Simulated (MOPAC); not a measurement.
# CH5FN2Si (SMILES N[Si]1(F)CN1): PM6-DH+

What is the electrostatic solvation energy at fixed shape (COSMO, dmso) of CH5FN2Si at PM6-DH+? Input form: an ASE script.

The calculation is run with MOPAC 23.2.5.

6 further runs of the same task are left out: 1 that didn't finish, 5 set aside as unsound or not needed.

## Step 1: The structure to begin with

CH5FN2Si has 10 atoms, charge 0, and is taken as a singlet. SMILES: `N[Si]1(F)CN1`. Geometry: relaxed at GFN2-xTB. This is one conformer, not always the lowest.

Bond lengths: N1–Si2 1.713 Å, Si2–F3 1.613 Å, Si2–C4 1.852 Å, Si2–N5 1.709 Å, C4–N5 1.506 Å, N1–H6 1.007 Å, N1–H7 1.008 Å, C4–H8 1.082 Å, C4–H9 1.083 Å, N5–H10 1.006 Å. Some angles: N1–Si2–F3 112.8°, N1–Si2–C4 122.6°, N1–Si2–N5 125.9°, F3–Si2–C4 120.1°, F3–Si2–N5 111.6°, C4–Si2–N5 49.8°, Si2–C4–N5 60.1°, Si2–N5–C4 70.0°, Si2–N1–H6 118.3°, Si2–N1–H7 118.0°.

## Step 2: A single-point energy at PM6-DH+

mol.xyz

```xyz
10

N     -1.525640     0.737690     0.598780
Si     0.053320     0.589210    -0.047570
F      0.719810     2.013680    -0.404430
C      0.644230    -0.949590    -0.892160
N      1.230300    -0.551560     0.436750
H     -1.624190     0.855200     1.594350
H     -2.179190     1.335050     0.117880
H      0.018820    -1.832610    -0.900230
H      1.388710    -0.963520    -1.678230
H      1.273820    -1.233550     1.174870
```

job.py

```python
from ase.calculators.mopac import MOPAC
from ase.io import read

atoms = read("mol.xyz")
mopac = MOPAC(label="job", method="PM6-DH+", task="1SCF GRADIENTS MULLIK THREADS=1 AUX(PRECISION=6)", relscf=1)
atoms.calc = mopac
epot = atoms.get_potential_energy()
print(f"heat of formation: {epot:.6f} eV")
print("heat of formation (kcal/mol): %.4f" % (mopac.get_final_heat_of_formation() / 0.0433641153))
```

The run is started by

```bash
export ASE_MOPAC_COMMAND="mopac PREFIX.mop > /dev/null 2>&1"
python job.py
```

Output:

```text
heat of formation: -3.403546 eV
heat of formation (kcal/mol): -78.4876
```

The calculator wrote job.mop:

```
PM6-DH+ 1SCF GRADIENTS MULLIK THREADS=1 AUX(PRECISION=6) DISP RELSCF=1 
Title: ASE calculation

 N  -1.52564 1 0.73769 1 0.59878 1
 Si 0.05332 1 0.58921 1 -0.04757 1
 F  0.71981 1 2.01368 1 -0.40443 1
 C  0.64423 1 -0.94959 1 -0.89216 1
 N  1.2303 1 -0.55156 1 0.43675 1
 H  -1.62419 1 0.8552 1 1.59435 1
 H  -2.17919 1 1.33505 1 0.11788 1
 H  0.01882 1 -1.83261 1 -0.90023 1
 H  1.38871 1 -0.96352 1 -1.67823 1
 H  1.27382 1 -1.23355 1 1.17487 1
```

Run time: 1.3 s. Hardware: 1 thread of Arm Neoverse V1, shared host.

## Step 3: The energy at PM6-DH+ (COSMO dmso)

mol.xyz is that of step 2.

job.py

```python
from ase.calculators.mopac import MOPAC
from ase.io import read

atoms = read("mol.xyz")
calc = MOPAC(label="job", method="PM6-DH+", task="1SCF GRADIENTS MULLIK EPS=46.8 THREADS=1 AUX(PRECISION=6)", charge=0, relscf=1)
atoms.calc = calc
e = atoms.get_potential_energy()
print(f"heat of formation: {e:.6f} eV")
print("dipole (e A):", atoms.get_dipole_moment().round(4))
homo, lumo = calc.get_homo_lumo_levels()
print(f"HOMO {homo:.3f} eV, LUMO {lumo:.3f} eV, gap {lumo - homo:.3f} eV")
print("heat of formation (kcal/mol): %.4f" % (calc.get_final_heat_of_formation() / 0.0433641153))
```

The run is started by

```bash
export ASE_MOPAC_COMMAND="mopac PREFIX.mop > /dev/null 2>&1"
python job.py
```

Output:

```text
heat of formation: -3.818324 eV
dipole (e A): [-0.8126 -0.096   0.3793]
HOMO -9.043 eV, LUMO -0.383 eV, gap 8.660 eV
heat of formation (kcal/mol): -88.0526
```

The calculator wrote job.mop:

```
PM6-DH+ 1SCF GRADIENTS MULLIK EPS=46.8 THREADS=1 AUX(PRECISION=6) DISP RELSCF=1 
Title: ASE calculation

 N  -1.52564 1 0.73769 1 0.59878 1
 Si 0.05332 1 0.58921 1 -0.04757 1
 F  0.71981 1 2.01368 1 -0.40443 1
 C  0.64423 1 -0.94959 1 -0.89216 1
 N  1.2303 1 -0.55156 1 0.43675 1
 H  -1.62419 1 0.8552 1 1.59435 1
 H  -2.17919 1 1.33505 1 0.11788 1
 H  0.01882 1 -1.83261 1 -0.90023 1
 H  1.38871 1 -0.96352 1 -1.67823 1
 H  1.27382 1 -1.23355 1 1.17487 1
```

Run time: 0.79 s. Hardware: 1 thread of Arm Neoverse V1, shared host.

## Step 4: Summary of results

Level: PM6-DH+.

| quantity | value |
| --- | --- |
| gas phase: total energy | -40.25261 Eh |
| gas phase: dipole moment | 3.44 D |
| gas phase: HOMO energy | -8.83 eV |
| gas phase: LUMO energy | -0.39 eV |
| gas phase: HOMO–LUMO gap | 8.45 eV |
| gas phase: dispersion energy | -2.54 kJ/mol |
| gas phase: heat of formation at this unrelaxed shape | -78.5 kcal/mol |
| gas phase: largest force on an atom | 1.990 eV/Å |
| COSMO, dmso: total energy | -40.26785 Eh |
| COSMO, dmso: dipole moment | 4.33 D |
| COSMO, dmso: HOMO energy | -9.04 eV |
| COSMO, dmso: LUMO energy | -0.38 eV |
| COSMO, dmso: HOMO–LUMO gap | 8.66 eV |
| COSMO, dmso: dispersion energy | -2.54 kJ/mol |
| COSMO, dmso: heat of formation at this unrelaxed shape | -88.1 kcal/mol |
| COSMO, dmso: largest force on an atom | 1.825 eV/Å |
| energy change from gas to solvent at fixed shape | -0.415 eV |

In words: The solvent model (COSMO, dmso) lowers the energy by 0.41 eV (−9.6 kcal/mol) at the same shape. It holds the electrostatic part alone, without cavity or dispersion terms. The largest force (COSMO, dmso) is 1.82 eV/Å: the shape isn't a stationary point for this species at this level. The largest force (gas phase) is 1.99 eV/Å: the shape isn't a stationary point for this species at this level.
